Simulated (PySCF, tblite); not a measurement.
# C₄H₈F₂Ge₂: geometry, infrared bands and NMR shifts

What infrared bands and NMR shifts should C₄H₈F₂Ge₂ (`FC(F)CC#[C][GeH2][GeH3]`) show?

Computed with tblite 0.8.0 and PySCF 2.14.0, with density-fitted response routines of our own, on a single molecule in the gas phase. Atoms are numbered from 0 throughout.

## Step 1: The starting structure

16 atoms, charge 0, multiplicity 1; geometry from: force field or distance geometry start.

Bonds of the start (Å): F0–C1 1.39, C1–F2 1.39, C1–C3 1.52, C3–C4 1.47, C4–C5 1.21, C5–Ge6 1.89, Ge6–Ge7 2.39, C1–H8 1.09, C3–H9 1.12, C3–H10 1.11, Ge6–H11 1.56, Ge6–H12 1.55, Ge7–H13 1.55, Ge7–H14 1.56, Ge7–H15 1.55.

## Step 2: Geometry optimisation with GFN2-xTB

The job: settings as JSON, then the geometry in Å.

```
{"job": {"kind": "relax", "xc": "GFN2-xTB", "basis": "xTB"}, "charge": 0, "multiplicity": 1}
F      4.010600     0.173100    -1.247900
C      2.700000     0.303000    -0.793400
F      2.706100     1.136400     0.318500
C      2.169200    -1.070000    -0.406700
C      0.773200    -0.988500     0.052700
C     -0.376900    -0.910500     0.406800
Ge    -2.170800    -0.778500     0.977500
Ge    -2.768600     1.532300     1.157800
H      2.084500     0.738600    -1.587200
H      2.781000    -1.504800     0.426800
H      2.221300    -1.758700    -1.276700
H     -2.328000    -1.464600     2.367400
H     -3.098200    -1.480800    -0.039300
H     -2.610600     2.203900    -0.234200
H     -4.251200     1.651500     1.623700
H     -1.849400     2.226600     2.192400
```

Run with:

```bash
OMP_NUM_THREADS=1 python probes_run.py task.json out
```

One launch serves the whole session: the jobs run in the order shown.

Log:

```text
step      E/eV     max force
  0    -704.40007    1.380
  1    -704.50693    0.677
  2    -704.56690    1.851
  3    -704.58006    2.544
  4    -704.61809    0.692
  5    -704.63295    0.345
  6    -704.64275    0.413
  7    -704.64731    0.274
  8    -704.65123    0.164
  9    -704.65503    0.239
 10    -704.65846    0.214
 11    -704.66104    0.145
 12    -704.66278    0.092
 13    -704.66406    0.132
 14    -704.66495    0.096
 15    -704.66543    0.064
 16    -704.66569    0.033
 17    -704.66586    0.040
 18    -704.66599    0.035
 19    -704.66610    0.044
 20    -704.66622    0.040
 21    -704.66635    0.042
 22    -704.66650    0.043
 23    -704.66670    0.041
 24    -704.66693    0.047
 25    -704.66712    0.034
 26    -704.66723    0.027
 27    -704.66729    0.018
 28    -704.66735    0.022
 29    -704.66742    0.026
 30    -704.66750    0.024
 31    -704.66757    0.030
 32    -704.66765    0.029
 33    -704.66774    0.026
 34    -704.66780    0.023
 35    -704.66784    0.014
 36    -704.66788    0.013
 37    -704.66791    0.017
 38    -704.66798    0.027
 39    -704.66806    0.033
 40    -704.66815    0.027
 41    -704.66821    0.022
 42    -704.66826    0.021
 43    -704.66832    0.024
 44    -704.66838    0.024
 45    -704.66842    0.014
 46    -704.66844    0.008
```

The steps of the relaxation: (not every step is listed)

| step | energy from step 0 (eV) | largest force (eV/Å) |
| --- | --- | --- |
| 0 | 0.0000 | 1.3801 |
| 1 | -0.1069 | 0.6765 |
| 2 | -0.1668 | 1.8515 |
| 3 | -0.1800 | 2.5436 |
| 4 | -0.2180 | 0.6920 |
| 5 | -0.2329 | 0.3450 |
| 6 | -0.2427 | 0.4135 |
| 7 | -0.2472 | 0.2738 |
| 8 | -0.2512 | 0.1641 |
| 11 | -0.2610 | 0.1448 |
| 14 | -0.2649 | 0.0960 |
| 17 | -0.2658 | 0.0398 |
| 20 | -0.2661 | 0.0395 |
| 23 | -0.2666 | 0.0411 |
| 26 | -0.2672 | 0.0269 |
| 29 | -0.2673 | 0.0260 |
| 32 | -0.2676 | 0.0287 |
| 35 | -0.2678 | 0.0145 |
| 38 | -0.2679 | 0.0274 |
| 41 | -0.2681 | 0.0218 |
| 42 | -0.2682 | 0.0211 |
| 43 | -0.2682 | 0.0240 |
| 44 | -0.2683 | 0.0241 |
| 45 | -0.2683 | 0.0142 |
| 46 | -0.2684 | 0.0084 |

Distances of close pairs at the start and the end, largest changes first:

| bond | before (Å) | after (Å) | change (Å) |
| --- | --- | --- | --- |
| Ge7–H14 | 1.559 | 1.499 | -0.060 |
| Ge7–H13 | 1.554 | 1.498 | -0.055 |
| Ge7–H15 | 1.548 | 1.496 | -0.052 |
| Ge6–H11 | 1.558 | 1.506 | -0.052 |
| Ge6–H12 | 1.545 | 1.507 | -0.038 |
| F0–C1 | 1.393 | 1.357 | -0.037 |
| C1–F2 | 1.390 | 1.353 | -0.036 |
| C3–H9 | 1.122 | 1.094 | -0.028 |

The end geometry stands in the next job.

## Step 3: Infrared spectrum with GFN2-xTB

The job: settings as JSON, then the geometry in Å.

```
{"job": {"kind": "ir", "xc": "GFN2-xTB", "basis": "xTB"}, "charge": 0, "multiplicity": 1}
F      3.914113     0.193060    -1.295055
C      2.664037     0.281027    -0.775228
F      2.760641     1.095750     0.301184
C      2.160004    -1.101925    -0.375518
C      0.772117    -1.035540     0.041462
C     -0.380371    -0.964006     0.386690
Ge    -2.176700    -0.761884     0.972332
Ge    -2.765832     1.533319     1.152923
H      2.022244     0.779674    -1.518061
H      2.779598    -1.477321     0.443974
H      2.268002    -1.768041    -1.235642
H     -2.260793    -1.521383     2.269904
H     -3.017225    -1.529281    -0.016144
H     -2.647479     2.271019    -0.145895
H     -4.182401     1.729955     1.601459
H     -1.917553     2.284521     2.129734
```

Log:

```text
mode    cm-1     km/mol
  1     -24.5      0.01
  2       7.7      1.23
  3      25.8      0.27
  4      46.3      2.50
  5      84.8      0.83
  6     139.9      4.71
  7     206.8      9.93
  8     254.7      7.69
  9     295.3      4.52
 10     299.7     32.64
 11     314.0     14.85
 12     343.0     15.50
 13     411.3     31.87
 14     445.0      0.18
 15     451.8     17.96
 16     490.1      6.70
 17     563.4     27.78
 18     636.8     48.91
 19     641.2    808.31
 20     775.5    429.68
 21     851.5    122.75
 22     862.4    123.91
 23     863.9    126.24
 24     867.8     15.52
 25    1006.2     25.08
 26    1027.3    185.81
 27    1062.8     23.45
 28    1096.9    107.03
 29    1148.2     29.92
 30    1241.5      3.10
 31    1275.7     21.77
 32    1310.3     44.89
 33    1416.2      9.50
 34    1907.7    242.63
 35    1948.6    243.24
 36    1966.3    435.31
 37    2035.1    545.41
 38    2048.3    558.64
 39    2305.1     86.43
 40    2891.5     33.87
 41    2967.6      6.71
 42    2976.2      8.25
```

The strongest bands and the atoms that carry them (share of the mass-weighted mode):

| cm⁻¹ | km/mol | atoms |
| --- | --- | --- |
| 641 | 808.3 | H12 44 %, H11 33 % |
| 776 | 429.7 | H14 20 %, H11 20 %, H12 20 %, H15 19 % |
| 1027 | 185.8 | C1 55 %, F0 21 % |
| 1908 | 242.6 | H12 55 %, H11 38 % |
| 1949 | 243.2 | H14 37 %, H13 34 %, H15 22 % |
| 1966 | 435.3 | H11 60 %, H12 37 % |
| 2035 | 545.4 | H14 50 %, H13 48 % |
| 2048 | 558.6 | H15 73 %, H13 15 % |

## Step 4: NMR shieldings: PBE0/pcSseg-1

Same as in step 3 but for these lines:

```diff
@@ -1,2 +1,2 @@
-{"job": {"kind": "ir", "xc": "GFN2-xTB", "basis": "xTB"}, "charge": 0, "multiplicity": 1}
+{"job": {"kind": "nmr", "xc": "PBE0", "basis": "pcSseg-1"}, "charge": 0, "multiplicity": 1}
 F      3.914113     0.193060    -1.295055
```

Method: GIAO PBE0/pcSseg-1 NMR shielding, non-relativistic, gas phase.

Log:

```text
coarse grid: 65928 points
cycle   1  E = -4509.3251083704  dE = -3.762e-01  |g| = 1.377e+00  |ddm| = 4.252e+00
cycle   2  E = -4509.2115133280  dE =  1.136e-01  |g| = 1.545e+00  |ddm| = 1.917e+00
cycle   3  E = -4509.4841604621  dE = -2.726e-01  |g| = 2.279e-01  |ddm| = 1.239e+00
cycle   4  E = -4509.4901003990  dE = -5.940e-03  |g| = 1.369e-01  |ddm| = 2.417e-01
cycle   5  E = -4509.4939719980  dE = -3.872e-03  |g| = 3.708e-02  |ddm| = 1.110e-01
cycle   6  E = -4509.4942591046  dE = -2.871e-04  |g| = 4.699e-03  |ddm| = 2.690e-02
cycle   7  E = -4509.4942625314  dE = -3.427e-06  |g| = 1.004e-03  |ddm| = 5.357e-03
final grid: 137096 points
cycle   8  E = -4509.4942546440  dE = -4.202e-08  |g| = 1.073e-03  |ddm| = 3.790e-03
cycle   9  E = -4509.4942545582  dE =  8.580e-08  |g| = 1.325e-03  |ddm| = 2.394e-03
cycle  10  E = -4509.4942549096  dE = -3.514e-07  |g| = 1.705e-04  |ddm| = 1.233e-03
cycle  11  E = -4509.4942549151  dE = -5.473e-09  |g| = 7.345e-05  |ddm| = 1.663e-04
cycle  12  E = -4509.4942549163  dE = -1.273e-09  |g| = 6.282e-06  |ddm| = 5.237e-05
cycle  13  E = -4509.4942549163  dE =  1.819e-12  |g| = 2.665e-06  |ddm| = 6.565e-06
converged SCF energy = -4509.4942549163

GIAO shielding tensors (ppm)
atom      isotropic    diamagn.    paramagn.     s11        s22        s33       span
  0 F      299.923     466.822    -166.899    200.917    332.704    366.147    165.230
  1 C       64.673     246.232    -181.559     47.309     67.188     79.521     32.212
  2 F      302.743     476.081    -173.338    209.301    330.839    368.090    158.789
  3 C      156.580     252.411     -95.831    139.144    156.149    174.448     35.304
  4 C       76.781     273.066    -196.286    -19.907    -18.895    269.143    289.050
  5 C      100.767     272.030    -171.263     11.842     20.270    270.188    258.345
  6 Ge    1612.267    2754.648   -1142.381   1554.879   1612.959   1668.963    114.084
  7 Ge    1677.259    2755.101   -1077.842   1657.078   1660.251   1714.448     57.370
  8 H       25.537      30.640      -5.103     22.888     26.001     27.722      4.834
  9 H       28.730      28.191       0.540     24.529     28.190     33.473      8.944
 10 H       28.987      28.735       0.252     23.652     28.788     34.520     10.867
 11 H       27.420      28.198      -0.778     20.118     22.565     39.578     19.459
 12 H       27.458      28.374      -0.916     20.143     22.574     39.657     19.515
 13 H       28.370      29.212      -0.843     21.555     23.146     40.408     18.853
 14 H       28.475      28.191       0.284     21.476     22.427     41.521     20.045
 15 H       28.345      29.058      -0.713     21.466     23.121     40.448     18.982
```

Run time: 81 s. Hardware: 1 thread of Arm Neoverse N1, shared host; peak memory 1.1 GiB.

Shifts follow as δ = σ(reference) − σ, with reference shieldings (ppm) from runs at the same level and on the same kind of geometry: ¹H TMS 31.72, ¹³C TMS 186.9, ¹⁹F CFCl3 170.9, ⁷³Ge GeMe4 1331. The references are single molecules in the gas phase, so shifts against H2O, NH3, PH3, H3PO4 or CFCl3 are not on the usual liquid scales and can be off by tens of ppm. Atoms listed in one row are averaged.

| atoms | environment | σ (ppm) | δ (ppm) |
| --- | --- | --- | --- |
| C1 | sp3 CH bonded to 2 F | 64.7 | 122.3 |
| C4 | alkyne carbon | 76.8 | 110.1 |
| C5 | alkyne carbon | 100.8 | 86.2 |
| C3 | propargylic sp3 CH2 | 156.6 | 30.3 |
| H8 | hydrogen on an sp3 CH bonded to 2 F | 25.54 | 6.18 |
| H11, H12 | hydrogen on a germanium bonded to C, Ge | 27.44 | 4.28 |
| H13, H14, H15 | hydrogen on a germanium bonded to Ge | 28.40 | 3.32 |
| H9, H10 | hydrogen on a propargylic sp3 CH2 | 28.86 | 2.86 |
| F0, F2 | fluorine of a CF2 group | 301.3 | -130.4 |
| Ge6 | germanium bonded to C, Ge, 2 H | 1612 | -281 |
| Ge7 | germanium bonded to Ge, 3 H | 1677 | -346 |

The run also stored atomic charges by several schemes (e):

| atoms | Mulliken | IAO | Hirshfeld | ESP fit |
| --- | --- | --- | --- | --- |
| F0, F2 | -0.30 | -0.30 | -0.11 | -0.24 |
| C1 | 0.51 | 0.46 | 0.16 | 0.48 |
| C3 | -0.21 | -0.31 | -0.07 | -0.34 |
| C4 | -0.14 | -0.03 | -0.04 | 0.03 |
| C5 | -0.36 | -0.32 | -0.17 | -0.30 |
| Ge6 | 0.29 | 0.41 | 0.27 | 0.27 |
| Ge7 | 0.01 | 0.22 | 0.21 | 0.08 |

Mayer bond orders: F0–C1 0.95, C1–F2 0.97, C1–C3 1.03, C3–C4 1.03, C4–C5 2.80, C5–Ge6 0.81, Ge6–Ge7 0.92.

## Step 5: Outcome

| quantity | value |
| --- | --- |
| strongest single infrared mode (GFN2-xTB) | 641 cm⁻¹, 808 km/mol |
| zero-point energy (GFN2-xTB) | 59.3 kcal/mol |
| ¹³C shifts against TMS (PBE0/pcSseg-1) | 122.3, 110.1, 86.2, 30.3 ppm |
| ¹H shifts against TMS (PBE0/pcSseg-1, means over atoms taken as alike) | 6.18, 4.28, 3.32, 2.86 ppm |
| ¹⁹F shifts against CFCl3 (PBE0/pcSseg-1, means over atoms taken as alike) | -130.4 ppm |
| ⁷³Ge shifts against GeMe4 (PBE0/pcSseg-1) | -281, -346 ppm |

The optimisation took 46 steps and gained 0.268 eV; among the close pairs (by a distance rule), Ge7–H14 changed most, from 1.559 to 1.499 Å. The lowest mode is imaginary (24i cm⁻¹), so the xTB geometry is not a minimum. The strongest single mode, at 641 cm⁻¹, moves mainly H12 and H11. Unscaled tight-binding wavenumbers are off by several per cent, some by more. Its intensities can rank the bands wrongly. The most deshielded hydrogen is H8 (hydrogen on an sp3 CH bonded to 2 F), at 6.18 ppm: its carbon carries F, an electronegative neighbour. At PBE0/pcSseg-1: The largest span, 289 ppm, is at C4, where the paramagnetic term is -196 ppm. Spin-orbit coupling is left out, which matters for shieldings and couplings at and beside the heavy atoms.
